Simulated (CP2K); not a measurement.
**CH4BClO2Se (SMILES OC([SeH])OBCl) at GFN1-xTB**

Aim: the energy difference between two shapes of CH4BClO2Se at GFN1-xTB, from 2 runs. 

The calculation is run with CP2K 2026.2.

4 further runs of the same task are left out: 1 that didn't finish, 3 set aside as unsound or not needed.

## (1) The system as given

CH4BClO2Se: 10 atoms, total charge 0, spin state singlet. As SMILES, `OC([SeH])OBCl`. Geometry: a rough force-field guess. This is one conformer, not always the lowest.

Bond lengths: O1–C2 1.416 Å, C2–Se3 1.934 Å, C2–O4 1.368 Å, O4–B5 1.432 Å, B5–Cl6 1.870 Å, O1–H7 1.012 Å, C2–H8 1.164 Å, Se3–H9 1.540 Å, B5–H10 1.150 Å. Some angles: O1–C2–Se3 106.2°, O1–C2–O4 113.7°, Se3–C2–O4 109.6°, C2–O4–B5 115.2°, O4–B5–Cl6 120.5°, O1–C2–H8 107.5°, Se3–C2–H8 108.4°, O4–C2–H8 111.2°, C2–O1–H7 102.9°, C2–Se3–H9 92.7°.

## (2) A single-point energy at GFN1-xTB

Contents of job.inp:

```
&GLOBAL
   PROJECT_NAME job
   RUN_TYPE ENERGY
   PRINT_LEVEL MEDIUM
&END GLOBAL

&FORCE_EVAL
   METHOD Quickstep
   &DFT
      CHARGE 0
      MULTIPLICITY 1
      &QS
         METHOD XTB
         EPS_DEFAULT 1.0E-10
         &XTB
            GFN_TYPE 1
            CHECK_ATOMIC_CHARGES F
         &END XTB
      &END QS
      ! isolated system
      &POISSON
         PERIODIC NONE
         POISSON_SOLVER ANALYTIC
      &END POISSON
      ! self-consistent field
      &SCF
         SCF_GUESS ATOMIC
         EPS_SCF 1.0E-06
         MAX_SCF 30
         &OT ON
            MINIMIZER DIIS
            PRECONDITIONER FULL_ALL
         &END OT
         &OUTER_SCF
            EPS_SCF 1.0E-06
            MAX_SCF 8
         &END OUTER_SCF
      &END SCF
      ! extra output
      &PRINT
         &MOMENTS
            PERIODIC F
            REFERENCE COM
            MAX_MOMENT 1
         &END MOMENTS
         &MO_CUBES
            NLUMO 1
            NHOMO -1
            WRITE_CUBE F
         &END MO_CUBES
         &HIRSHFELD OFF
         &END HIRSHFELD
      &END PRINT
   &END DFT
   &SUBSYS
      &CELL
         ABC [angstrom] 12.5 14.6 13.4
         PERIODIC NONE
      &END CELL
      &COORD
         SCALED T
         O    0.44482000   0.34655479   0.44717910
         C    0.47633200   0.43217808   0.48719403
         Se   0.51022800   0.41015753   0.62594030
         O    0.39917200   0.49833562   0.48047015
         B    0.43778800   0.59069178   0.48141791
         Cl   0.44314800   0.65708219   0.60067164
         H    0.43346000   0.36091096   0.37405970
         H    0.55426800   0.45441781   0.44630597
         H    0.60082800   0.34291781   0.59964925
         H    0.46112400   0.62791781   0.40895522
      &END COORD
   &END SUBSYS
&END FORCE_EVAL
```

The run is started by

```console
$ OMP_NUM_THREADS=1 cp2k.psmp -i job.inp > job.out 2>&1
```

Standard output:

```text
CP2K| version string:                                       CP2K version 2026.2
[...]
 GLOBAL| Method name                                                        CP2K
[...]
 GLOBAL| Run type                                                         ENERGY
[...]
                             - Atoms:                                         10
[...]
                             - Spherical basis functions:                     42
[...]
 Number of electrons:                                                         36
[...]
     1 OT DIIS     0.15E+00    0.0     0.10141010       -22.4413576939 -2.24E+01
[...]
    14 OT DIIS     0.15E+00    0.0     0.00000047       -22.6965592908 -1.68E-10
  *** SCF run converged in    14 steps ***
[...]
 TB_DIPOLE| Moment [Debye]          1.87629933       0.70797093      -1.86452144
 TB_DIPOLE| Derivative [a.u.]       0.00000000       0.00000000       0.00000000
[...]
 ENERGY| Total FORCE_EVAL ( QS ) energy [hartree]            -22.696559290796490
[...]
```

Wall time 0.46 s (1 thread of Arm Neoverse V1, shared host).

## (3) The distorted shape, same level

Contents of mol.inp:

```
&FORCE_EVAL
 METHOD QS
 &DFT
  &QS
   METHOD XTB
   EPS_DEFAULT 1.0E-10
   &XTB
    GFN_TYPE 1
    CHECK_ATOMIC_CHARGES F
   &END
  &END
  &POISSON
   PERIODIC NONE
   POISSON_SOLVER ANALYTIC
  &END
  &SCF
   SCF_GUESS ATOMIC
   EPS_SCF 1.0E-06
   MAX_SCF 30
   &OT
    MINIMIZER DIIS
    PRECONDITIONER FULL_ALL
   &END
   &OUTER_SCF
    EPS_SCF 1.0E-06
    MAX_SCF 8
   &END
  &END
  &PRINT
   &MOMENTS
    PERIODIC F
    REFERENCE COM
    MAX_MOMENT 1
   &END
   &MO_CUBES
    NLUMO 1
    NHOMO -1
    WRITE_CUBE F
   &END
   &HIRSHFELD OFF
   &END
  &END
 &END
 &SUBSYS
  &CELL
   ABC 12.6 14.5 13.3
   PERIODIC NONE
  &END
  &COORD
   SCALED T
   O    0.44493730   0.34414045   0.44426274
   C    0.47678825   0.42932183   0.48185177
   Se   0.50906627   0.41290445   0.62469560
   O    0.39828421   0.49721466   0.47584944
   B    0.44068889   0.59107976   0.48475274
   Cl   0.44395079   0.65585955   0.59247079
   H    0.43537817   0.35788252   0.37530440
   H    0.55477865   0.46087714   0.44802086
   H    0.60171579   0.34915107   0.60127282
   H    0.46088341   0.62781617   0.40015523
  &END
 &END
&END

&GLOBAL
 PROJECT mol
 RUN_TYPE ENERGY
 PRINT_LEVEL MEDIUM
&END
```

The run is started by

```console
$ OMP_NUM_THREADS=1 cp2k.psmp -i mol.inp > mol.out 2>&1
```

Standard output:

```text
CP2K| version string:                                       CP2K version 2026.2
[...]
 GLOBAL| Method name                                                        CP2K
[...]
 GLOBAL| Run type                                                         ENERGY
[...]
                             - Atoms:                                         10
[...]
                             - Spherical basis functions:                     42
[...]
 Number of electrons:                                                         36
[...]
     1 OT DIIS     0.15E+00    0.0     0.09922682       -22.4453394957 -2.24E+01
[...]
    14 OT DIIS     0.15E+00    0.0     0.00000043       -22.6948430975 -1.03E-10
  *** SCF run converged in    14 steps ***
[...]
 TB_DIPOLE| Moment [Debye]          1.97929244       1.18941381      -0.95530385
 TB_DIPOLE| Derivative [a.u.]       0.00000000       0.00000000       0.00000000
[...]
 ENERGY| Total FORCE_EVAL ( QS ) energy [hartree]            -22.694843097526057
[...]
```

Run time: 0.46 s. Hardware: 1 thread of Arm Neoverse V1, shared host.

## (4) Outcome

Level: GFN1-xTB.

| quantity | value |
| --- | --- |
| first shape: total energy | -22.69656 Eh |
| first shape: dipole moment (from atomic charges alone) | 2.74 D |
| first shape: HOMO energy | -10.59 eV |
| first shape: dispersion energy | -10.53 kJ/mol |
| distorted shape: total energy | -22.69484 Eh |
| distorted shape: dipole moment (from atomic charges alone) | 2.50 D |
| distorted shape: HOMO energy | -10.46 eV |
| distorted shape: dispersion energy | -10.62 kJ/mol |
| energy change with the atoms displaced | 0.047 eV |

**Reading.** With the atoms displaced the energy rises by 0.05 eV (4.5 kJ/mol). The first shape isn't relaxed at this level, so the change isn't measured from a minimum. The dipole (first shape) comes from point charges on the atoms alone, without atomic dipoles, so it is partial. The dipole (distorted shape) comes from point charges on the atoms alone, without atomic dipoles, so it is partial.
